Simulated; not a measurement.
# interstitial C in Nb: molecular dynamics, part 3 of 3

Aim: see whether the interstitial stays in its void or moves on. The start is relaxed first. Runs: 250 steps of 1 fs under a Nosé-Hoover thermostat at 1200 K; 200 steps of 1 fs under a Nosé-Hoover thermostat at 1680 K. The host cell (bcc) has 16 atoms; the extra atom is the last.

DFT PBE+D3(BJ), plane waves, PAW, scalar-relativistic, no spin polarisation. The steps go on from the part before.

## (11) Snapshots as a file

Extended XYZ, with forces in eV/Å:

```xyz
17
Lattice="6.600 0.000 0.000 0.000 6.600 0.000 0.000 0.000 6.600" Properties=species:S:1:pos:R:3:forces:R:3 pbc="T T T" time_fs=33.0 T=918 dE=1.6711
Nb   -0.016    0.035    0.148   -1.076   -0.963   -1.018
Nb    3.150   -0.001   -0.057    3.260   -0.511   -0.339
Nb    0.057    3.421    0.112   -0.381   -0.602   -0.980
Nb    0.038   -0.035    3.331    0.268    1.065   -0.558
Nb    1.812    1.377    1.605   -1.825    3.309    0.771
Nb    3.323    3.506   -0.115    0.491   -0.772    0.676
Nb    3.366    0.181    3.261   -0.033   -1.690    0.326
Nb    4.826    1.658    1.517    1.779    0.169    1.062
Nb    0.375    3.133    3.388   -1.635   -0.179   -0.616
Nb    1.815    4.954    1.677   -1.219   -0.403   -0.024
Nb    1.725    1.680    5.162   -0.898    0.337   -2.040
Nb    3.248    3.237    3.288    0.351   -0.462   -0.063
Nb    5.016    4.695    1.977    0.307    1.430   -1.052
Nb    5.007    1.713    4.872   -0.047    0.326    0.694
Nb    1.689    5.125    4.783   -0.230   -1.113    1.966
Nb    4.943    4.894    4.630    0.787    0.891    0.548
C     4.974    5.185   -0.018    0.102   -0.833    0.646
17
Lattice="6.600 0.000 0.000 0.000 6.600 0.000 0.000 0.000 6.600" Properties=species:S:1:pos:R:3:forces:R:3 pbc="T T T" time_fs=67.0 T=997 dE=2.2549
Nb   -0.076    0.040    0.247   -0.238   -0.456   -2.274
Nb    3.241    0.055   -0.145    0.891    0.035    1.045
Nb    0.043    3.474    0.178    0.254   -1.491   -2.015
Nb    0.063    0.016    3.319    0.011    0.247   -0.243
Nb    1.679    1.407    1.628    0.684    2.266    0.492
Nb    3.219    3.540   -0.150    1.242   -1.415    0.741
Nb    3.324    0.026    3.409    0.354    0.030   -1.800
Nb    4.857    1.622    1.613    0.983   -0.075    0.666
Nb    0.450    3.094    3.498   -3.152    1.430   -2.088
Nb    1.801    4.940    1.685   -0.594   -0.239    0.024
Nb    1.641    1.704    4.952    0.797   -0.758    1.579
Nb    3.352    3.208    3.262   -0.447   -0.507   -0.239
Nb    5.090    4.626    1.693   -0.803    1.917    4.294
Nb    5.025    1.748    4.947   -0.518   -0.026   -0.134
Nb    1.688    5.137    4.898   -0.474   -1.075    0.602
Nb    4.988    4.939    4.561    0.931   -0.090   -1.123
C     4.884    5.188   -0.145    0.079    0.207    0.473
17
Lattice="6.600 0.000 0.000 0.000 6.600 0.000 0.000 0.000 6.600" Properties=species:S:1:pos:R:3:forces:R:3 pbc="T T T" time_fs=100.0 T=1827 dE=1.3314
Nb   -0.168   -0.006    0.116    1.536    0.444   -0.692
Nb    3.469    0.108   -0.142   -1.753   -1.044    1.276
Nb    0.030    3.382    0.040   -0.513   -0.088   -0.102
Nb    0.102    0.105    3.274    0.728   -0.661    0.418
Nb    1.576    1.717    1.708    1.414   -1.030   -0.902
Nb    3.249    3.425   -0.101    1.560   -0.403    0.567
Nb    3.306   -0.162    3.395   -0.438    1.827   -1.306
Nb    5.014    1.581    1.796   -0.685    0.388   -1.334
Nb    0.194    3.186    3.404   -0.391    0.443   -0.692
Nb    1.702    4.897    1.696    0.131    0.465   -0.374
Nb    1.616    1.669    4.846    0.935    0.132    2.034
Nb    3.418    3.127    3.213   -1.448    0.627    0.486
Nb    5.105    4.761    1.785   -0.918    1.011    1.143
Nb    4.995    1.783    5.024    0.001   -1.087   -1.103
Nb    1.641    5.026    5.106    0.347    0.046   -1.873
Nb    5.140    4.990    4.436   -0.602   -0.555    2.496
C     4.850    5.069   -0.162    0.096   -0.516   -0.042
17
Lattice="6.600 0.000 0.000 0.000 6.600 0.000 0.000 0.000 6.600" Properties=species:S:1:pos:R:3:forces:R:3 pbc="T T T" time_fs=133.0 T=1594 dE=2.1778
Nb   -0.109   -0.020   -0.109    1.482   -0.073    1.220
Nb    3.550    0.052   -0.001   -1.640   -1.588    0.357
Nb   -0.026    3.271   -0.128   -0.048    1.064    1.482
Nb    0.213    0.142    3.260    0.079   -0.459    0.407
Nb    1.613    1.943    1.705    0.487   -3.058   -0.842
Nb    3.438    3.256    0.019   -0.154    0.938    0.043
Nb    3.247   -0.174    3.246   -0.632    1.912    1.069
Nb    5.112    1.566    1.849   -1.756    0.410   -2.437
Nb   -0.114    3.329    3.223    3.151   -1.500    1.202
Nb    1.611    4.896    1.669    0.846    0.687   -0.704
Nb    1.688    1.625    4.944    0.242    0.127    0.247
Nb    3.333    3.118    3.228   -0.884    1.430    1.411
Nb    5.012    5.024    1.997   -0.402   -0.158   -2.297
Nb    4.956    1.702    4.993    0.354   -1.197   -1.153
Nb    1.628    4.903    5.136    1.163    0.362   -2.141
Nb    5.223    4.993    4.545   -2.482    0.111    2.870
C     4.950    4.798   -0.003    0.192    0.990   -0.735
17
Lattice="6.600 0.000 0.000 0.000 6.600 0.000 0.000 0.000 6.600" Properties=species:S:1:pos:R:3:forces:R:3 pbc="T T T" time_fs=167.0 T=1863 dE=2.0044
Nb    0.124   -0.033   -0.211   -0.356   -0.165    2.027
Nb    3.448   -0.163    0.174   -0.448    1.107   -2.145
Nb   -0.081    3.254   -0.152    1.030    0.190    0.946
Nb    0.329    0.138    3.289   -1.936   -0.060   -0.296
Nb    1.713    1.856    1.595   -0.549   -1.208   -0.132
Nb    3.635    3.185    0.155   -1.825    1.340   -0.949
Nb    3.115    0.028    3.201    0.347    0.846    1.776
Nb    5.039    1.600    1.658   -0.005    0.309    0.327
Nb   -0.127    3.345    3.154    1.597   -0.583    1.347
Nb    1.596    4.964    1.571    0.320   -0.386    0.500
Nb    1.793    1.602    5.081   -0.217    0.725   -1.210
Nb    3.150    3.266    3.385    1.230    0.094   -0.428
Nb    4.883    5.267    2.021    1.024   -1.830    2.868
Nb    4.955    1.492    4.836    0.661    0.685    0.293
Nb    1.733    4.809    4.931   -0.115    0.284    0.239
Nb    5.046    4.989    4.862   -1.107   -0.484   -3.930
C     5.153    4.996    0.182    0.348   -0.863   -1.233
17
Lattice="6.600 0.000 0.000 0.000 6.600 0.000 0.000 0.000 6.600" Properties=species:S:1:pos:R:3:forces:R:3 pbc="T T T" time_fs=200.0 T=1001 dE=3.9601
Nb    0.314   -0.070   -0.116   -3.158   -0.982   -0.348
Nb    3.313   -0.293    0.150    1.785    1.616   -1.430
Nb   -0.015    3.259   -0.080    0.711   -0.191   -0.452
Nb    0.256    0.118    3.290   -0.547   -0.219   -0.855
Nb    1.762    1.634    1.471   -0.858    1.826    1.231
Nb    3.639    3.257    0.196   -1.283    0.595   -0.825
Nb    3.026    0.317    3.331    1.286   -1.418   -0.459
Nb    4.954    1.665    1.484    1.217   -0.517    1.820
Nb    0.041    3.290    3.224   -0.615   -0.152    0.159
Nb    1.620    4.991    1.525    0.000   -1.459    1.582
Nb    1.862    1.653    5.109   -1.215    0.652   -0.676
Nb    3.107    3.407    3.491    2.240   -2.641   -2.979
Nb    4.865    5.312    2.190    0.955   -1.206   -1.460
Nb    5.023    1.352    4.710    0.402    1.784    1.727
Nb    1.806    4.768    4.753   -2.669    1.865    2.836
Nb    4.756    4.952    4.819    2.512   -0.085    0.481
C     5.300    4.898    0.223   -0.764    0.533   -0.351
```

Reading of run 2. Against a set 1680 K the second half averages 1649 K with a spread of 249 K (in equilibrium 17 atoms would scatter by about 343 K, over a far longer run). The conserved energy strays from its start by at most 0.06 meV/atom, under 0.1 % of the mean kinetic energy, so a step of 1 fs is short enough over this time. No atom gets farther than 0.58 Å from its start, with the drift of the whole removed, against a typical distance of 2.7 Å between sites at the start. The interstitial C17 strays up to 0.56 Å from where this run began and ends 0.23 Å from it (the host's drift taken out), so it has kept its site.

## (12) What came out

The summary covers parts 1 to 3.

| quantity | value |
| --- | --- |
| relaxation of the start | 8 moves, 3.075 eV lower |
| run 1: length | 250 steps of 1 fs |
| run 1: temperature, first and last step | 1200 and 1441 K |
| run 1: temperature, second half | mean 851 K, from 521 to 1441 K |
| run 1: potential energy, second half | +113 meV/atom from this run's first step |
| run 1: largest change of the conserved energy | 0.18 meV/atom |
| run 1: mean square displacement, second half | C 0.047, Nb 0.020 Å² |
| run 2: length | 200 steps of 1 fs |
| run 2: temperature, first and last step | 1680 and 1001 K |
| run 2: temperature, second half | mean 1649 K, from 1001 to 1957 K |
| run 2: potential energy, second half | +131 meV/atom from this run's first step |
| run 2: largest change of the conserved energy | 0.06 meV/atom |
| run 2: mean square displacement, second half | C 0.073, Nb 0.060 Å² |

**Reading.** Mean temperatures of the second halves: 851 K, 1649 K. In the last run: the interstitial C17 strays up to 0.56 Å from where this run began and ends 0.23 Å from it (the host's drift taken out), so it has kept its site. Averages from a run of 200 fs with 17 atoms are rough. The settings are cheap ones for dynamics (low accuracy level or one k-point).

Wall time of the runs with 17 atoms in the input: PBE-D3(BJ) relaxation, 44 s; PBE-D3(BJ) dynamics run (2 runs), 14 to 16 min each. They ran on 2 threads of AMD EPYC 7B13 (Zen 3). Launch command: `dft run input.yaml --threads 2 --pin off --max-ram 5120MiB --backend cpu --events-out ev --progress --plain --runs-dir out`. Each time covers all that its run computed. The machines were shared with other jobs. The program was a development build.
